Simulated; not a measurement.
# TaN: levels of theory, part 2 of 4

Aim: for TaN, compare levels of theory.

DFT PBE, scalar-relativistic, plane waves, PAW, and further levels as typed in the inputs. Earlier steps stand in the parts before.

### 3 Relaxing cell and atoms: LDA

input.yaml reads:

```yaml
crystal:
  lattice:
    - [0.0, 4.4, 4.4]
    - [4.4, 0.0, 4.4]
    - [4.4, 4.4, 0.0]
  atoms:
    - { symbol: Ta, position: [0.0, 0.0, 0.0] }
    - { symbol: Ta, position: [0.0, 0.0, 0.5] }
    - { symbol: Ta, position: [0.0, 0.5, 0.0] }
    - { symbol: Ta, position: [1.0, 0.5, 0.5] }
    - { symbol: Ta, position: [0.5, 0.0, 0.0] }
    - { symbol: Ta, position: [0.5, 1.0, 0.5] }
    - { symbol: Ta, position: [0.5, 0.5, 0.0] }
    - { symbol: Ta, position: [0.5, 0.5, 0.5] }
    - { symbol: "N", position: [0.25, 0.25, 0.25] }
    - { symbol: "N", position: [0.25, 0.25, 0.75] }
    - { symbol: "N", position: [0.25, 0.75, 0.25] }
    - { symbol: "N", position: [0.25, 0.75, 0.75] }
    - { symbol: "N", position: [0.75, 0.25, 0.25] }
    - { symbol: "N", position: [0.75, 0.25, 0.75] }
    - { symbol: "N", position: [0.75, 0.75, 0.25] }
    - { symbol: "N", position: [0.75, 0.75, 0.75] }
scf:
  occupations: { method: gaussian, width: 0.1 }
output:
  forces: true
  stress: true
  eigenvalues: true
hamiltonian:
  xc: lda
relax:
  f_tol: 0.01
  max_steps: 60
  cell: { stress_tol: 0.05 }
kpoints:
  mp_grid: { grid: [8, 8, 8] }
```

Started as:

```console
dft run input.yaml --threads 4 --pin off --max-ram 10240MiB --backend cpu --events-out ev --progress --plain --runs-dir out
```

Output:

```text
Warning: RAYON_NUM_THREADS=4 ignored (pool sized by the plan → 4); use --threads N
Engine: dft, x86_64-unknown-linux-gnu
Pseudopotentials: kind: paw
Pseudopotential: Ta, paw, valence charge 13, recommended cutoff 420 eV (normal), Ta.paw
Pseudopotential: N, paw, valence charge 5, recommended cutoff 420 eV (normal), N.paw
Functional definition: SPW92
  exchange = slater_x
  correlation = pw_c
Crystal: 16 atoms, lattice volume = 170.368 Å³
Basis set: ecut = 420 eV, 3383 PW (Γ)
Bands: 88, of which v1, the nominal top of the filled ones, is band 72 counted from 1 (71 counted from 0)
Symmetry: 384 space group operations
Space group: Fm-3m (ITA 225), of the structure as read, at distance tolerance 5.5e-5 Å
k-points: 29 of 512
Non-local potential: Ta, projectors of the file, l = 0: 3, l = 1: 2, l = 2: 2, l = 3: 1
Non-local potential: N, projectors of the file, l = 0: 2, l = 1: 2, l = 2: 1
PAW form: soft (Blöchl's): semilocal exchange-correlation on the pseudo side does not see the compensation charge
PAW frozen core: Ta, regenerated for the run's functional, and the local potential with it (the file was generated under x = pbe(κ = 0.804, μ = 0.2195149727645171), c = pbe(β = 0.06672455060314922))
PAW frozen core: N, regenerated for the run's functional, and the local potential with it (the file was generated under x = pbe(κ = 0.804, μ = 0.2195149727645171), c = pbe(β = 0.06672455060314922))
PAW one-centre angular grid: Ta, 590 points (default); XC on 64 Gauss nodes
PAW one-centre angular grid: N, 110 points (default); XC on 64 Gauss nodes
Initial density: superposition of atomic densities (neutral atoms: chi_scale 0, normalization atom), corrected by the library's trained network
Initial wavefunctions: pseudopotential atomic-orbital guess
Functional: x = slater, c = lda
SCF iter   1: F=—  HF=-80469.469105 eV  |F-HF|=—  |Δ(HF+E_count)|=         —  Δρ=1.19e-2  dr2=2.76e-1  ethr=1.77e-3  ⟨swp⟩=5.3  Hψ=9559  notcnv=0  defer=4
preconditioner: auto → Kerker (q_TF=auto, 2.653 Å⁻¹)  [metal: Δε(μ)=0.005 eV  Ē_g=9.452 eV  σ=0.100 eV  W_gap=0.03  n_scr=58 (ndim 8)  ℏωp=25.4 eV  f_vac=0.000  D(μ)=9.13/eV (n_scr^D=88)]
SCF iter   2: F=—  HF=-80469.413403 eV  |F-HF|=—  |Δ(HF+E_count)|=   5.57e-2  Δρ=4.73e-3  dr2=4.17e-2  ethr=1.91e-4  ⟨swp⟩=2.0  Hψ=3347  notcnv=0  defer=10
SCF iter   3: F=—  HF=-80469.403628 eV  |F-HF|=—  |Δ(HF+E_count)|=   9.78e-3  Δρ=1.21e-3  dr2=1.82e-3  ethr=2.89e-5  ⟨swp⟩=2.0  Hψ=3367  notcnv=0  defer=10
SCF iter   4: F=—  HF=-80469.403123 eV  |F-HF|=—  |Δ(HF+E_count)|=   5.05e-4  Δρ=1.57e-4  dr2=2.54e-5  ethr=1.26e-6  ⟨swp⟩=2.0  Hψ=3421  notcnv=0  defer=10
SCF iter   5: F=—  HF=-80469.403250 eV  |F-HF|=—  |Δ(HF+E_count)|=   1.28e-4  Δρ=2.30e-5  dr2=9.94e-7  ethr=1.77e-8  ⟨swp⟩=2.0  Hψ=3488  notcnv=0  defer=10
SCF iter   6: F=-80469.403250 eV  HF=-80469.403250 eV  |F-HF|=1.49e-8  |Δ(HF+E_count)|=   2.02e-7  Δρ=3.17e-6  dr2=1.79e-8  ethr=6.94e-11  ⟨swp⟩=10.4  Hψ=10829  notcnv=0
SCF 1 converged in 6 iterations: F = -80469.403250 eV  dr2 = 1.79e-8
relax step   1: F+E_penalty+E_count = -80469.40325004 eV  Δ(F+E_penalty+E_count) = +0.000e0 eV  max|allowed force component| = 2.396e-24 eV/Å  Δτ_max = 0.0000 Å  P = -12.282 GPa  Ω = 170.368 Å³  (6 SCF iters, dr2 threshold 1.00e-7 eV, accepted)
Crystal: 16 atoms, lattice volume = 161.541 Å³
Basis set: ecut = 420 eV, 3143 PW (Γ)
Initial density: handed on by an earlier stage of this run
Initial wavefunctions: those handed on with the density
iter 1 solved again at ethr=9.89e-5 eV; its pass at ethr=3.10e-3 eV (dr2=1.42e-1 eV) is discarded
SCF iter   1: F=—  HF=-80469.638264 eV  |F-HF|=—  |Δ(HF+E_count)|=         —  Δρ=9.62e-3  dr2=1.43e-1  ethr=9.89e-5  ⟨swp⟩=1.2  Hψ=12628  notcnv=0
preconditioner: auto → Kerker (q_TF=auto, 2.677 Å⁻¹)  [metal: Δε(μ)=0.013 eV  Ē_g=9.958 eV  σ=0.100 eV  W_gap=0.07  n_scr=58 (ndim 8)  ℏωp=26.1 eV  f_vac=0.000  D(μ)=8.69/eV (n_scr^D=64)]
SCF iter   2: F=—  HF=-80469.607106 eV  |F-HF|=—  |Δ(HF+E_count)|=   3.12e-2  Δρ=3.33e-3  dr2=1.87e-2  ethr=9.89e-5  ⟨swp⟩=2.0  Hψ=3456  notcnv=0
SCF iter   3: F=—  HF=-80469.602680 eV  |F-HF|=—  |Δ(HF+E_count)|=   4.43e-3  Δρ=7.07e-4  dr2=5.04e-4  ethr=1.30e-5  ⟨swp⟩=2.0  Hψ=3652  notcnv=0
SCF iter   4: F=—  HF=-80469.602772 eV  |F-HF|=—  |Δ(HF+E_count)|=   9.26e-5  Δρ=7.61e-5  dr2=5.79e-6  ethr=3.50e-7  ⟨swp⟩=3.0  Hψ=4730  notcnv=0
iter 5 did not close the SCF: its close was put off for the readings that it lacked (scf_convergence_deferred on its scf_iter line)
SCF iter   5: F=-80469.602772 eV  HF=-80469.602772 eV  |F-HF|=5.83e-8  |Δ(HF+E_count)|=   4.42e-8  Δρ=1.34e-5  dr2=2.15e-7  ethr=4.02e-9  ⟨swp⟩=1.9  Hψ=3590  notcnv=0
SCF iter   6: F=-80469.602772 eV  HF=-80469.602772 eV  |F-HF|=2.04e-10  |Δ(HF+E_count)|=   3.21e-8  Δρ=2.87e-6  dr2=6.65e-9  ethr=1.49e-10  ⟨swp⟩=4.2  Hψ=9264  notcnv=0
SCF 2 converged in 6 iterations: F = -80469.602772 eV  dr2 = 6.65e-9
relax step   2: F+E_penalty+E_count = -80469.60277217 eV  Δ(F+E_penalty+E_count) = -1.995e-1 eV  max|allowed force component| = 1.282e-24 eV/Å  Δτ_max = 0.0000 Å  P = +7.256 GPa  Ω = 161.541 Å³  energy of the carried Pulay correction = +3.565e-2 eV  (6 SCF iters, dr2 threshold 1.60e-6 eV, accepted)
Crystal: 16 atoms, lattice volume = 164.711 Å³
Basis set: ecut = 420 eV, 3215 PW (Γ)
iter 1 solved again at ethr=1.40e-5 eV; its pass at ethr=3.10e-3 eV (dr2=2.02e-2 eV) is discarded
SCF iter   1: F=—  HF=-80469.661483 eV  |F-HF|=—  |Δ(HF+E_count)|=         —  Δρ=3.72e-3  dr2=2.20e-2  ethr=1.40e-5  ⟨swp⟩=1.0  Hψ=11633  notcnv=0
preconditioner: auto → Kerker (q_TF=auto, 2.668 Å⁻¹)  [metal: Δε(μ)=0.018 eV  Ē_g=9.758 eV  σ=0.100 eV  W_gap=0.10  n_scr=58 (ndim 8)  ℏωp=25.9 eV  f_vac=0.000  D(μ)=8.82/eV (n_scr^D=64)]
SCF iter   2: F=—  HF=-80469.656706 eV  |F-HF|=—  |Δ(HF+E_count)|=   4.78e-3  Δρ=1.27e-3  dr2=2.82e-3  ethr=1.40e-5  ⟨swp⟩=2.0  Hψ=3470  notcnv=0
SCF iter   3: F=—  HF=-80469.656055 eV  |F-HF|=—  |Δ(HF+E_count)|=   6.51e-4  Δρ=2.73e-4  dr2=7.74e-5  ethr=1.96e-6  ⟨swp⟩=2.0  Hψ=3657  notcnv=0
SCF iter   4: F=—  HF=-80469.656228 eV  |F-HF|=—  |Δ(HF+E_count)|=   1.73e-4  Δρ=3.00e-5  dr2=8.73e-7  ethr=1.11e-9  ⟨swp⟩=5.6  Hψ=12532  notcnv=0
iter 5 did not close the SCF: its close was put off for the readings that it lacked (scf_convergence_deferred on its scf_iter line)
SCF iter   5: F=-80469.656228 eV  HF=-80469.656228 eV  |F-HF|=1.07e-8  |Δ(HF+E_count)|=   1.64e-8  Δρ=5.58e-6  dr2=3.82e-8  ethr=6.06e-10  ⟨swp⟩=2.0  Hψ=4639  notcnv=0
SCF iter   6: F=-80469.656228 eV  HF=-80469.656228 eV  |F-HF|=1.02e-10  |Δ(HF+E_count)|=   6.65e-9  Δρ=1.22e-6  dr2=1.34e-9  ethr=2.65e-11  ⟨swp⟩=1.0  Hψ=7116  notcnv=0
SCF 3 converged in 6 iterations: F = -80469.656228 eV  dr2 = 1.34e-9
relax step   3: F+E_penalty+E_count = -80469.65622780 eV  Δ(F+E_penalty+E_count) = -5.346e-2 eV  max|allowed force component| = 1.534e-24 eV/Å  Δτ_max = 0.0000 Å  P = -0.405 GPa  Ω = 164.711 Å³  energy of the carried Pulay correction = +2.263e-2 eV  (6 SCF iters, dr2 threshold 1.60e-6 eV, accepted)
[... 13 lines left out ...]
relax step   4: F+E_penalty+E_count = -80469.65714469 eV  Δ(F+E_penalty+E_count) = -9.169e-4 eV  max|allowed force component| = 1.801e-24 eV/Å  Δτ_max = 0.0000 Å  P = -0.012 GPa  Ω = 164.540 Å³  energy of the carried Pulay correction = +2.333e-2 eV  (6 SCF iters, dr2 threshold 4.10e-7 eV, accepted)
[... 11 lines left out ...]
relax step   5: F+E_penalty+E_count = -80469.63758805 eV  Δ(F+E_penalty+E_count) = +1.956e-2 eV  max|allowed force component| = 1.516e-24 eV/Å  Δτ_max = 0.0000 Å  P = -0.201 GPa  Ω = 164.540 Å³  stress off target by 2.01e-1 GPa  SCF on the basis re-selected at this cell (its energy is not comparable with the rows above)  (6 SCF iters)
[... 14 lines left out ...]
relax step   6: F+E_penalty+E_count = -80469.63799512 eV  Δ(F+E_penalty+E_count) = -4.071e-4 eV  max|allowed force component| = 1.590e-24 eV/Å  Δτ_max = 0.0000 Å  P = -0.000 GPa  Ω = 164.453 Å³  energy of the carried Pulay correction = +3.522e-4 eV  (6 SCF iters, dr2 threshold 1.01e-7 eV, accepted)
iter 1 solved again at ethr=4.81e-8 eV; its pass at ethr=3.10e-3 eV (dr2=6.93e-5 eV) is discarded
SCF iter   1: F=—  HF=-80469.637687 eV  |F-HF|=—  |Δ(HF+E_count)|=         —  Δρ=1.37e-6  dr2=4.55e-10  ethr=4.81e-8  ⟨swp⟩=3.7  Hψ=16922  notcnv=0
eigensolver tolerance schedule: the retry pair's looser diagonalisation over-reported the residual by 152413.41 of it (diagonalisation noise at an unbounded share of the residual, at the tolerance the schedule requests for it); recorded, not acted on — ethr = c·dr2/N_el stays at c = 1.0e-1
preconditioner: auto → Kerker (q_TF=auto, 2.669 Å⁻¹)  [metal: Δε(μ)=0.020 eV  Ē_g=9.788 eV  σ=0.100 eV  W_gap=0.11  n_scr=58 (ndim 8)  ℏωp=25.9 eV  f_vac=0.000  D(μ)=8.82/eV (n_scr^D=64)]
SCF iter   2: F=—  HF=-80469.637871 eV  |F-HF|=—  |Δ(HF+E_count)|=   1.84e-4  Δρ=8.73e-7  dr2=3.59e-10  ethr=1.00e-12  ⟨swp⟩=3.8  Hψ=6882  notcnv=0
iter 3 did not close the SCF: its close was put off for the readings that it lacked (scf_convergence_deferred on its scf_iter line)
SCF iter   3: F=-80469.637871 eV  HF=-80469.637871 eV  |F-HF|=4.37e-11  |Δ(HF+E_count)|=  1.46e-11  Δρ=2.38e-7  dr2=1.50e-11  ethr=1.00e-12  ⟨swp⟩=2.0  Hψ=2951  notcnv=0
iter 4 did not close the SCF: its close was put off for the readings that it lacked (scf_convergence_deferred on its scf_iter line)
SCF iter   4: F=-80469.637871 eV  HF=-80469.637871 eV  |F-HF|=4.37e-11  |Δ(HF+E_count)|=    0.00e0  Δρ=6.51e-8  dr2=4.29e-12  ethr=1.00e-12  ⟨swp⟩=1.0  Hψ=2552  notcnv=0
iter 5 did not close the SCF: its close was put off for the readings that it lacked (scf_convergence_deferred on its scf_iter line)
SCF iter   5: F=-80469.637871 eV  HF=-80469.637871 eV  |F-HF|=7.28e-11  |Δ(HF+E_count)|=  5.82e-11  Δρ=2.68e-8  dr2=9.45e-13  ethr=1.00e-12  ⟨swp⟩=1.0  Hψ=2552  notcnv=0
iter 6 did not close the SCF: its close was put off for the readings that it lacked (scf_convergence_deferred on its scf_iter line)
SCF iter   6: F=-80469.637871 eV  HF=-80469.637871 eV  |F-HF|=1.46e-11  |Δ(HF+E_count)|=  8.73e-11  Δρ=1.32e-8  dr2=2.31e-13  ethr=1.00e-12  ⟨swp⟩=1.0  Hψ=2552  notcnv=0
SCF iter   7: F=-80469.637871 eV  HF=-80469.637871 eV  |F-HF|=1.46e-11  |Δ(HF+E_count)|=  1.46e-11  Δρ=7.66e-9  dr2=7.92e-14  ethr=1.00e-12  ⟨swp⟩=1.6  Hψ=5405  notcnv=0
SCF 7 converged in 7 iterations: F = -80469.637871 eV  dr2 = 7.92e-14
relax step   7: F+E_penalty+E_count = -80469.63787139 eV  Δ(F+E_penalty+E_count) = +1.237e-4 eV  max|allowed force component| = 1.667e-24 eV/Å  Δτ_max = 0.0000 Å  P = -0.002 GPa  Ω = 164.453 Å³  stress off target by 1.64e-3 GPa  SCF on the basis re-selected at this cell (its energy is not comparable with the rows above)  (7 SCF iters)
basis re-selected at this cell: Δ(F+E_penalty+E_count) = +1.237e-4 eV, ΔP = -0.001 GPa vs the last step (what re-selecting the basis moved, of the pressure what is left beyond the Pulay correction that the steps carried, after the strain that the cell walked since its last selection, with what the two solves' SCF thresholds leave and, on support functions, any second-order correction that the steps lacked; it is no measure of the basis error at this ecutwfc). This SCF's stress stands 1.64e-3 GPa from its target on what of the cell is left free (relax.cell.stress_tol is 5.00e-2 GPa) and its largest allowed force component is 1.67e-24 eV/Å (relax.f_tol is 1.00e-2 eV/Å): within both
SCF converged after 7 iterations
Free energy (F): -80469.637871 eV
Harris-Foulkes:  -80469.637871 eV  (|F-HF|=1.46e-11)
Internal energy: -80469.593785 eV  (E = F + TS)
E sigma→0 (E₀):  -80469.615828 eV
Entropy (-TS):   -0.044086 eV (-2.755 meV/atom)
Fermi energy:    22.107342 eV
--- Per-component energies (eV) ---
  E_band       = -295.130551
  E_kinetic    = 4026.909229
  E_local      = -4535.404195  (includes V_loc(G=0)·N_el)
  E_nonlocal   = 540.351926
  E_hartree    = 1526.233625
  E_xc         = -2229.597185
  E_vxc        = -2265.267015  (∫ρ·V_xc dr)
  E_paw        = -66142.787597  (= ΣΔE_a)
  E_vpaw       = -1114.190271  (= ΣTr[D̂ρ^β])
  E_aug_tail   = 0.002536  (compensation charges beyond the density's cutoff)
  E_ewald      = -13658.013699
  E_core_change = 2.711575  (= ΣΔE_core)
  E_smearing   = -0.044086  (= −TS)
  E_closure    = 0.000000  (closes the sum)
  Σ components = -80469.637871   (vs F -80469.637871, Δ=0.00e0)
--- Forces (eV/Å), atoms counted from 1 ---
  atom   1  Ta     0.00000000    -0.00000000     0.00000000
  atom   2  Ta     0.00000000    -0.00000000     0.00000000
  atom   3  Ta     0.00000000    -0.00000000     0.00000000
  atom   4  Ta     0.00000000    -0.00000000     0.00000000
  atom   5  Ta     0.00000000    -0.00000000     0.00000000
  atom   6  Ta     0.00000000    -0.00000000    -0.00000000
  atom   7  Ta     0.00000000    -0.00000000    -0.00000000
  atom   8  Ta     0.00000000    -0.00000000     0.00000000
  atom   9  N     -0.00000000    -0.00000000     0.00000000
  atom  10  N     -0.00000000    -0.00000000     0.00000000
  atom  11  N     -0.00000000     0.00000000    -0.00000000
  atom  12  N     -0.00000000    -0.00000000    -0.00000000
  atom  13  N     -0.00000000    -0.00000000    -0.00000000
  atom  14  N     -0.00000000    -0.00000000    -0.00000000
  atom  15  N     -0.00000000     0.00000000     0.00000000
  atom  16  N      0.00000000    -0.00000000    -0.00000000
  max |Σ_I F_I| component: 4.20e-24 eV/Å
--- Stress (GPa, compression-positive) ---
       -0.001640       0.000000      -0.000000
        0.000000      -0.001640      -0.000000
        0.000000       0.000000      -0.001640
  P = ⅓ Tr σ = -0.0016 GPa (-0.016 kbar)
--- Band table (eV; the first three rows and the last of 29) ---
  k-point 0: bands = ["-47.2420", "-47.1748", "-47.1748", "-47.1748", "-47.1748", "-47.1527", "-47.1527", "-47.1527", "-14.4524", "-14.4524", "-14.4524", "-14.4524", "-14.3043", "-14.3043", "-14.3043", "-13.7986", "-13.7986", "-13.7986", "-13.7986", "-13.7986", "-13.7986", "-13.5665", "-13.5665", "-13.5665", "-13.5665", "-13.5665", "-13.5665", "-13.5665", "-13.5665", "-13.4747", "-13.4747", "-13.4747", "3.2221", "4.4874", "4.4874", "4.4874", "6.5218", "6.5218", "6.5218", "6.5218", "11.4933", "11.4933", "11.4933", "11.4933", "14.2962", "14.2962", "14.2962", "14.2962", "14.2962", "14.2962", "14.2962", "14.2962", "15.4792", "15.4792", "15.4792", "16.4250", "16.4250", "16.4250", "17.4593", "17.4593", "17.4593", "17.4593", "17.4593", "17.4593", "18.2439", "18.2439", "18.2439", "19.9005", "19.9005", "19.9005", "22.1412", "22.1412", "24.0806", "24.1057", "24.1057", "24.1057", "24.1057", "24.1057", "24.1057", "24.1057", "24.1057", "24.2070", "24.2070", "24.2070", "24.2070", "24.2971", "24.2971", "24.2971"]
  k-point 1: bands = ["-47.2395", "-47.1774", "-47.1740", "-47.1740", "-47.1740", "-47.1535", "-47.1535", "-47.1535", "-14.4350", "-14.4350", "-14.4350", "-14.4180", "-14.2891", "-14.2891", "-14.2891", "-13.8129", "-13.8129", "-13.8129", "-13.7900", "-13.7900", "-13.7900", "-13.5893", "-13.5893", "-13.5893", "-13.5755", "-13.5755", "-13.5755", "-13.5630", "-13.5630", "-13.5152", "-13.4782", "-13.4782", "3.3245", "4.5534", "4.5534", "4.5534", "6.3396", "6.4254", "6.4254", "6.4254", "11.6414", "11.6414", "11.6414", "11.7316", "14.3545", "14.3545", "14.3545", "14.3833", "14.3833", "14.3868", "14.3868", "14.3868", "15.3692", "15.3692", "15.3692", "16.1929", "16.1929", "16.1929", "17.2801", "17.2801", "17.2801", "17.6856", "17.6856", "17.6856", "17.7217", "17.8794", "17.8794", "20.0668", "20.0668", "20.1493", "22.5568", "22.5568", "23.4960", "23.4960", "23.4960", "23.6556", "23.8689", "23.8689", "24.1568", "24.1568", "24.1568", "24.2173", "24.2173", "24.2173", "24.3589", "24.5322", "24.5322", "24.5322"]
  k-point 2: bands = ["-47.2322", "-47.1847", "-47.1716", "-47.1716", "-47.1716", "-47.1559", "-47.1559", "-47.1559", "-14.3864", "-14.3864", "-14.3864", "-14.3191", "-14.2526", "-14.2526", "-14.2526", "-13.8457", "-13.8457", "-13.8457", "-13.7654", "-13.7654", "-13.7654", "-13.6525", "-13.6525", "-13.6525", "-13.6289", "-13.6012", "-13.6012", "-13.6012", "-13.5532", "-13.5532", "-13.4883", "-13.4883", "3.6203", "4.7445", "4.7445", "4.7445", "5.8750", "6.1643", "6.1643", "6.1643", "12.0643", "12.0643", "12.0643", "12.3680", "14.5157", "14.5157", "14.5157", "14.6416", "14.6416", "14.6514", "14.6514", "14.6514", "15.0044", "15.0044", "15.0044", "15.7314", "15.7314", "15.7314", "16.6704", "16.8185", "16.8185", "16.8185", "17.1346", "17.1346", "18.2355", "18.2355", "18.2355", "20.4498", "20.4498", "20.5184", "22.3388", "22.3388", "22.3388", "22.7590", "23.2599", "23.2599", "23.5593", "23.5593", "24.3065", "24.3065", "24.3065", "24.3185", "24.3185", "24.3185", "25.0759", "25.1410", "25.1410", "25.1410"]
  k-point 28: bands = ["-47.1908", "-47.1908", "-47.1908", "-47.1908", "-47.1591", "-47.1591", "-47.1591", "-47.1591", "-14.1510", "-14.1510", "-14.1510", "-14.1510", "-14.0498", "-14.0498", "-14.0498", "-14.0498", "-13.9962", "-13.9962", "-13.9962", "-13.9962", "-13.7006", "-13.7006", "-13.7006", "-13.7006", "-13.6946", "-13.6946", "-13.6946", "-13.6946", "-13.5735", "-13.5735", "-13.5735", "-13.5735", "5.0107", "5.0107", "5.0107", "5.0107", "5.5216", "5.5216", "5.5216", "5.5216", "13.4611", "13.4611", "13.4611", "13.4611", "13.5026", "13.5026", "13.5026", "13.5026", "15.0839", "15.0839", "15.0839", "15.0839", "15.2367", "15.2367", "15.2367", "15.2367", "15.5920", "15.5920", "15.5920", "15.5920", "15.9982", "15.9982", "15.9982", "15.9982", "19.8253", "19.8253", "19.8253", "19.8253", "22.0918", "22.0918", "22.0918", "22.0918", "22.4140", "22.4140", "22.4140", "22.4140", "23.4343", "23.4343", "23.4343", "23.4343", "23.8291", "23.8291", "23.8291", "23.8291", "24.4264", "24.4264", "24.4264", "24.4264"]
--- Relaxed structure (5 steps of the walk, 5 accepted, 2 SCFs on fresh bases) ---
  F+E_penalty+E_count = -80469.63787139 eV   max|allowed force component| = 1.667e-24 eV/Å   (the final SCF, on the basis selected at the relaxed cell)
  cell:  # Å, volume = 164.4527 Å³
    - [-3.665083222096018e-33, 4.348475677641424, 4.348475677641424]
    - [4.348475677641424, -4.6218626603105414e-33, 4.348475677641424]
    - [4.348475677641424, 4.348475677641424, -1.5532724143560116e-32]
  atoms:
    - { symbol: Ta, position: [3.722327536052737e-34, -2.348780197185854e-34, -1.4595365313606813e-34] }
    - { symbol: Ta, position: [-8.589730008008185e-34, -8.589730008008185e-34, 0.5] }
    - { symbol: Ta, position: [0.0, 0.5, 0.0] }
    - { symbol: Ta, position: [1.0, 0.5, 0.5] }
    - { symbol: Ta, position: [0.5, 0.0, 0.0] }
    - { symbol: Ta, position: [0.5, 1.0, 0.5] }
    - { symbol: Ta, position: [0.5, 0.5, 0.0] }
    - { symbol: Ta, position: [0.5, 0.5, 0.5] }
    - { symbol: N, position: [0.25, 0.25, 0.25] }
    - { symbol: N, position: [0.25, 0.25, 0.75] }
    - { symbol: N, position: [0.25, 0.75, 0.25] }
    - { symbol: N, position: [0.25, 0.75, 0.75] }
    - { symbol: N, position: [0.75, 0.25, 0.25] }
    - { symbol: N, position: [0.75, 0.25, 0.75] }
    - { symbol: N, position: [0.75, 0.75, 0.25] }
    - { symbol: N, position: [0.75, 0.75, 0.75] }
```

It took 31 s on 4 threads of Intel Xeon 6975P-C (Granite Rapids), shared host; peak memory 0.89 GiB.

The steps of the relaxation:

```
step  energy from step 1 (eV/cell)  largest force component (eV/Å)  pressure (GPa)  volume (Å³)
   1                        0.0000                          0.0000          -12.28       170.37
   2                       -0.1995                          0.0000            7.26       161.54
   3                       -0.2530                          0.0000           -0.41       164.71
   4                       -0.2539                          0.0000           -0.01       164.54
   5                       -0.2343                          0.0000           -0.20       164.54
   6                       -0.2347                          0.0000            0.00       164.45
   7                       -0.2346                          0.0000            0.00       164.45
```

Step 1 is the start. Steps 5, 7 each repeat the geometry before them on a plane-wave basis chosen anew, so the energy can jump there without any move.

|  | before | after | change |
| --- | --- | --- | --- |
| a (Å) | 6.223 | 6.150 | -1.2 % |
| b (Å) | 6.223 | 6.150 | -1.2 % |
| c (Å) | 6.223 | 6.150 | -1.2 % |
| volume (Å³/atom) | 10.65 | 10.28 | -3.5 % |
| shortest distance (Å) | 2.200 | 2.174 | -1.2 % |
| space group (0.01 Å) | Fm-3m | Fm-3m | same |

The run keeps the 384 symmetry operations of the start, so it could not have lowered the symmetry.

(Continued in part 3 of 4.)
